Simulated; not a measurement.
# SrOs5: from a guess to a relaxed structure, part 4 of 4

Where does this trial cell of SrOs5 go when cell and atoms are let free?

DFT PBE, scalar-relativistic, plane waves, PAW. The steps go on from the part before.

## 6. Variant: mp_grid.grid [8, 8, 4]

input.yaml reads:

```yaml
crystal:
  lattice:
    - [4.3530923704, 0.0, 0.0]
    - [-2.1765461852, 3.7698885778, 0.0]
    - [0.0, 0.0, 7.3433159816]
  atoms:
    - { symbol: Sr, position: [0.0, 0.0, 0.5] }
    - { symbol: Os, position: [0.3333333333, 0.6666666667, 0.8301540262] }
    - { symbol: Os, position: [0.3333333333, 0.6666666667, 0.1698459738] }
    - { symbol: Os, position: [0.6666666667, 0.3333333333, 0.1698459738] }
    - { symbol: Os, position: [0.6666666667, 0.3333333333, 0.8301540262] }
    - { symbol: Os, position: [0.0, 0.0, 0.0], spin: 0.87 }
basis:
  ecutwfc: 420
kpoints:
  mp_grid: { grid: [8, 8, 4] }
hamiltonian:
  xc: pbe
scf:
  occupations: { method: gaussian, width: 0.1 }
output:
  forces: true
  eigenvalues: true
  stress: true
magnetization:
  spin_polarized: true
```

On the command line:

```console
> dft run input.yaml --threads 1 --pin off --max-ram 2560MiB --backend cpu --events-out ev --progress --plain --runs-dir out
```

The program printed:

```text
Warning: RAYON_NUM_THREADS=1 ignored (pool sized by the plan → 1); use --threads N
Engine: dft, x86_64-unknown-linux-gnu
Pseudopotentials: kind: paw
Pseudopotential: Sr, paw, valence charge 10, recommended cutoff 420 eV (normal), Sr.paw
Pseudopotential: Os, paw, valence charge 16, recommended cutoff 420 eV (normal), Os.paw
Functional definition: PBE
  parameter kappa = 0.804
  parameter beta = 0.06672455060314922
  exchange = pbe_x(kappa = kappa, mu = beta*pi^2/3)
  correlation = pbe_c(beta = beta)
Crystal: 6 atoms, lattice volume = 120.509 Å³
Basis set: ecut = 420 eV, 2371 PW (Γ), exchange–correlation on 60×60×100 points (8 copies of the dense FFT grid, shifted against one another)
Bands: 55, of which v1, the nominal top of the filled ones, is band 45 counted from 1 (44 counted from 0)
Symmetry: 24 space group operations
Space group: P6/mmm (ITA 191), of the structure as read, at distance tolerance 4.9e-5 Å
Magnetic group: BNS 191.233 (UNI 1463), of the structure as read, at distance tolerance 4.9e-5 Å
k-points: 30 of 256
Non-local potential: Sr, projectors of the file, l = 0: 3, l = 1: 2, l = 2: 2
Non-local potential: Os, projectors of the file, l = 0: 3, l = 1: 2, l = 2: 2, l = 3: 1
PAW form: soft (Blöchl's): semilocal exchange-correlation on the pseudo side does not see the compensation charge
PAW one-centre angular grid: Sr, 110 points (default); XC on 64 Gauss nodes
PAW one-centre angular grid: Os, 590 points (default); XC on 64 Gauss nodes
Initial density: superposition of atomic densities (chi_scale 0.1, normalization cell, long waves kept (reshape's long-wave potential 0.12 eV rms))
Starting moments: Σ|m| = 0.87 μB on 1 of 6 sites
Initial wavefunctions: pseudopotential atomic-orbital guess
Functional: x = pbe(κ = 0.804, μ = 0.2195149727645171), c = pbe(β = 0.06672455060314922)
SCF iter   1: F=—  HF=-60468.156521 eV  |F-HF|=—  |Δ(HF+E_count)|=         —  Δρ=4.53e-2 (↑4.53e-2 ↓4.20e-2)  dr2=3.14e1  dr2_m=3.71e-2  M=0.659 μB ∫|m|=0.694 μB  β_m=0.30  ethr=3.10e-3  ⟨swp⟩=7.5  Hψ=13907  notcnv=0
Mixer restart at iter 1: flushing history
preconditioner: auto → Kerker (q_TF=auto, 2.599 Å⁻¹)  [metal: Δε(μ)=0.009 eV  Ē_g=7.150 eV  σ=0.100 eV  W_gap=0.05  n_scr=36 (ndim 8)  ℏωp=23.4 eV  f_vac=0.000  D(μ)=9.22/eV (n_scr^D=98)]
spin=Collinear: Kerker preconditioning applied to the charge; magnetization (m = ρ↑ − ρ↓) channel mixes plain (no charge-response kernel on spin).
SCF iter   2: F=—  HF=-60465.422688 eV  |F-HF|=—  |Δ(HF+E_count)|=    2.73e0  Δρ=2.91e-2 (↑2.68e-2 ↓2.91e-2)  dr2=1.45e1  dr2_m=3.11e-2  M=1.004 μB ∫|m|=1.018 μB  β_m=0.56  ethr=3.10e-3  ⟨swp⟩=2.5  Hψ=5211  notcnv=0  defer=140
SCF iter   3: F=—  HF=-60463.276627 eV  |F-HF|=—  |Δ(HF+E_count)|=    2.15e0  Δρ=8.38e-3 (↑8.38e-3 ↓5.97e-3)  dr2=4.67e-1  dr2_m=1.15e-2  M=1.484 μB ∫|m|=1.493 μB  β_m=0.73  ethr=3.10e-3  ⟨swp⟩=3.9  Hψ=7314  notcnv=0  defer=140
SCF iter   4: F=—  HF=-60463.486695 eV  |F-HF|=—  |Δ(HF+E_count)|=   2.10e-1  Δρ=3.18e-3 (↑2.59e-3 ↓3.18e-3)  dr2=6.58e-2  dr2_m=8.75e-4  M=1.458 μB ∫|m|=1.477 μB  β_m=0.87  ethr=5.19e-4  ⟨swp⟩=2.3  Hψ=6079  notcnv=0  defer=145
SCF iter   5: F=—  HF=-60463.491347 eV  |F-HF|=—  |Δ(HF+E_count)|=   4.65e-3  Δρ=1.20e-3 (↑1.01e-3 ↓1.20e-3)  dr2=1.01e-2  dr2_m=2.31e-4  M=1.451 μB ∫|m|=1.472 μB  β_m=0.93  ethr=7.32e-5  ⟨swp⟩=2.0  Hψ=4576  notcnv=0  defer=145
SCF iter   6: F=—  HF=-60463.488579 eV  |F-HF|=—  |Δ(HF+E_count)|=   2.77e-3  Δρ=6.66e-4 (↑4.44e-4 ↓6.66e-4)  dr2=3.46e-3  dr2_m=4.25e-5  M=1.471 μB ∫|m|=1.491 μB  β_m=0.97  ethr=1.12e-5  ⟨swp⟩=2.0  Hψ=4747  notcnv=0  defer=145
SCF iter   7: F=—  HF=-60463.488367 eV  |F-HF|=—  |Δ(HF+E_count)|=   2.11e-4  Δρ=4.20e-4 (↑3.93e-4 ↓4.20e-4)  dr2=1.45e-3  dr2_m=6.02e-6  M=1.483 μB ∫|m|=1.503 μB  β_m=0.84  ethr=3.84e-6  ⟨swp⟩=2.0  Hψ=4851  notcnv=0  defer=145
SCF iter   8: F=—  HF=-60463.488550 eV  |F-HF|=—  |Δ(HF+E_count)|=   1.83e-4  Δρ=1.46e-4 (↑1.10e-4 ↓1.46e-4)  dr2=1.65e-4  dr2_m=1.09e-6  M=1.483 μB ∫|m|=1.503 μB  β_m=0.92  ethr=1.61e-6  ⟨swp⟩=2.0  Hψ=4601  notcnv=0  defer=145
SCF iter   9: F=—  HF=-60463.488576 eV  |F-HF|=—  |Δ(HF+E_count)|=   2.59e-5  Δρ=6.13e-5 (↑3.99e-5 ↓6.13e-5)  dr2=3.22e-5  dr2_m=3.00e-7  M=1.483 μB ∫|m|=1.503 μB  β_m=0.96  ethr=1.84e-7  ⟨swp⟩=2.0  Hψ=4432  notcnv=0  defer=145
SCF iter  10: F=—  HF=-60463.488573 eV  |F-HF|=—  |Δ(HF+E_count)|=   3.50e-6  Δρ=7.47e-6 (↑7.47e-6 ↓7.06e-6)  dr2=8.14e-7  dr2_m=5.30e-9  M=1.482 μB ∫|m|=1.503 μB  β_m=0.98  ethr=3.57e-8  ⟨swp⟩=2.0  Hψ=4585  notcnv=0  defer=145
SCF iter  11: F=—  HF=-60463.488573 eV  |F-HF|=—  |Δ(HF+E_count)|=   4.08e-9  Δρ=2.14e-6 (↑2.14e-6 ↓2.06e-6)  dr2=4.00e-8  dr2_m=1.23e-9  M=1.482 μB ∫|m|=1.503 μB  β_m=0.99  ethr=9.05e-10  ⟨swp⟩=2.0  Hψ=4780  notcnv=0  defer=145
SCF iter  12: F=-60463.488573 eV  HF=-60463.488573 eV  |F-HF|=1.16e-8  |Δ(HF+E_count)|=   3.91e-9  Δρ=1.39e-6 (↑9.88e-7 ↓1.39e-6)  dr2=1.30e-8  dr2_m=2.74e-10  M=1.482 μB ∫|m|=1.503 μB  ethr=4.44e-11  ⟨swp⟩=10.2  Hψ=12862  notcnv=0
SCF 1 converged in 12 iterations: F = -60463.488573 eV  dr2 = 1.30e-8
SCF converged after 12 iterations
Magnetization: 1.4825 μB (45.7412 up, 44.2588 down)
Absolute magnetization: 1.5029 μB (∫|ρ↑−ρ↓|, with the PAW one-centre terms)
Spin contamination: 0.0290 ħ² per cell (⟨S²⟩ above its minimum at these occupations)
Per-site moments (μB) at R_I (Å): [(-0.00022003095913191375, 1.440464486826597), (0.10654236277552658, 1.0289669393981624), (0.10654236277552652, 1.0289669393981624), (0.1065423627755267, 1.0289669393981624), (0.10654236277552649, 1.0289669393981624), (0.8640249123277939, 1.1573591792081879)]
Free energy (F): -60463.488573 eV
Harris-Foulkes:  -60463.488573 eV  (|F-HF|=1.16e-8)
Internal energy: -60463.451894 eV  (E = F + TS)
E sigma→0 (E₀):  -60463.470233 eV
Entropy (-TS):   -0.036679 eV (-6.113 meV/atom)
Fermi energy:    16.830564 eV
--- Per-component energies (eV) ---
  E_band       = -1033.352670
  E_kinetic    = 3050.716466
  E_local      = -10399.052385  (includes V_loc(G=0)·N_el)
  E_nonlocal   = 195.155811
  E_hartree    = 4391.945729
  E_xc         = -1502.018553
  E_vxc        = -1575.629025  (∫ρ·V_xc dr)
  E_paw        = -47753.882193  (= ΣΔE_a)
  E_vpaw       = -1088.437691  (= ΣTr[D̂ρ^β])
  E_aug_tail   = -0.000358  (compensation charges beyond the density's cutoff)
  E_ewald      = -8446.316410
  E_smearing   = -0.036679  (= −TS)
  E_closure    = -0.000000  (closes the sum)
  Σ components = -60463.488573   (vs F -60463.488573, Δ=0.00e0)
--- Forces (eV/Å), atoms counted from 1 ---
  atom   1  Sr    -0.00000000    -0.00000000     0.00000000
  atom   2  Os     0.00000000     0.00000000     0.02679791
  atom   3  Os     0.00000000     0.00000000    -0.02679791
  atom   4  Os    -0.00000000    -0.00000000    -0.02679791
  atom   5  Os     0.00000000    -0.00000000     0.02679791
  atom   6  Os    -0.00000000     0.00000000     0.00000000
  max |Σ_I F_I| component: 2.31e-17 eV/Å
--- Stress (GPa, compression-positive) ---
        0.135398       0.000000       0.000000
       -0.000000       0.135398       0.000000
        0.000000       0.000000      -0.139125
  P = ⅓ Tr σ = 0.0439 GPa (0.439 kbar)
--- Band table (eV; the first three rows and the last of 60) ---
  k-point 0 ↑: bands = ["-69.6142", "-69.5593", "-69.4791", "-69.4675", "-69.4325", "-29.4299", "-29.3695", "-29.3695", "-29.2922", "-29.2922", "-29.2265", "-29.0595", "-29.0595", "-29.0274", "-28.7788", "-28.6336", "-28.5507", "-28.5507", "-28.5146", "-28.5146", "-17.8210", "0.1436", "0.1492", "0.1492", "7.5811", "10.6493", "10.6493", "10.7291", "11.4148", "12.2617", "12.2617", "13.3601", "13.3601", "13.5625", "13.6438", "14.1477", "14.1477", "14.4109", "14.4109", "15.2386", "15.2386", "15.3769", "15.3769", "16.1036", "16.2156", "16.2156", "16.3007", "16.6532", "16.6532", "18.6699", "19.2223", "19.2223", "20.8644", "20.8644", "21.3893"]
  k-point 1 ↑: bands = ["-69.6142", "-69.5593", "-69.4791", "-69.4675", "-69.4325", "-29.4298", "-29.3695", "-29.3695", "-29.2922", "-29.2922", "-29.2264", "-29.0595", "-29.0595", "-29.0274", "-28.7789", "-28.6336", "-28.5507", "-28.5507", "-28.5146", "-28.5146", "-17.8210", "0.1395", "0.1492", "0.1492", "7.6612", "10.5574", "10.6572", "10.6572", "11.4637", "12.2818", "12.2818", "13.3427", "13.3427", "13.6049", "13.7629", "14.1622", "14.1622", "14.3577", "14.3577", "15.1962", "15.1962", "15.1994", "15.2865", "15.2865", "16.2918", "16.2918", "16.7770", "16.7770", "17.4493", "18.4468", "19.2233", "19.2233", "20.7919", "20.9335", "20.9335"]
  k-point 2 ↑: bands = ["-69.6142", "-69.5593", "-69.4791", "-69.4675", "-69.4325", "-29.4297", "-29.3695", "-29.3695", "-29.2922", "-29.2922", "-29.2264", "-29.0595", "-29.0595", "-29.0274", "-28.7790", "-28.6337", "-28.5508", "-28.5508", "-28.5146", "-28.5146", "-17.8209", "0.1353", "0.1492", "0.1492", "7.7485", "10.3856", "10.6652", "10.6652", "11.5158", "12.3028", "12.3028", "13.3241", "13.3241", "13.6492", "13.8881", "14.1905", "14.1905", "14.2899", "14.2899", "14.7963", "15.1626", "15.1626", "15.2086", "15.2086", "16.3596", "16.3596", "16.8895", "16.8895", "18.1967", "18.2406", "19.2243", "19.2243", "20.2045", "21.0068", "21.0068"]
  k-point 29 ↓: bands = ["-69.4902", "-69.4725", "-69.4428", "-69.4253", "-69.0247", "-29.3909", "-29.3306", "-29.2840", "-29.2454", "-29.0438", "-28.9245", "-28.9035", "-28.7857", "-28.6395", "-28.6167", "-28.4468", "-28.3867", "-28.3864", "-28.3840", "-28.2413", "-17.8138", "0.0255", "0.0660", "0.1681", "9.9155", "10.6627", "10.7158", "11.2959", "11.8976", "12.1036", "12.4614", "12.5847", "13.0014", "13.2062", "13.2467", "13.6315", "14.1119", "14.6688", "14.8859", "15.0435", "15.1133", "15.3703", "16.1209", "16.4057", "16.9583", "17.0353", "17.1638", "17.2930", "17.8693", "18.0621", "18.3713", "19.3160", "19.4623", "20.4170", "20.7747"]
```

Wall time 70 s (1 thread of Intel Xeon at 2.50GHz (Skylake/Cascade Lake), shared host); peak memory 0.61 GiB.

| run | ending | energy change | pressure (GPa) | gap (eV) | abs. moment (μB) | force (eV/Å) | cycles | time |
| --- | --- | --- | --- | --- | --- | --- | --- | --- |
| step 5 | converged | 0 | 0.0 | 0.00 | 1.38 | 0.00 | - | 13 min |
| variant | converged | +2.2 meV/atom | 0.0 | 0.00 | 1.50 | 0.03 | 12 | 70 s |

Changing the k-point mesh moves the energy by +2.2 meV/atom, and the absolute moment goes from 1.38 to 1.50 μB and the largest force goes from 0.00 to 0.03 eV/Å. The energy is not variational in the mesh, so the sign tells nothing.

## 7. Outcome

This closing draws on all 4 parts. Changes of volume or cell count from the first structure of part 1.

| quantity | value |
| --- | --- |
| symmetry at the end (tolerance 0.05 Å) | space group P6/mmm (No. 191) |
| conventional cell | a = 4.353 Å, b = 4.353 Å, c = 7.343 Å, α = 90.00°, β = 90.00°, γ = 120.00° |
| volume | 20.08 Å³/atom |
| energy over the elements | +0.58 eV/atom |
| gap on the mesh | none (metal) |
| total moment | 1.35 μB/cell |

In words: The space group P6/mmm (No. 191) is kept, and the volume per atom grows by 9.6 % from the first guess. The formation energy is positive, so the separate elements lie lower. No finished test with a distortion of lower symmetry is shown, so the end may be a saddle point. The runs treat Os without spin-orbit coupling. Other magnetic orders were not searched.
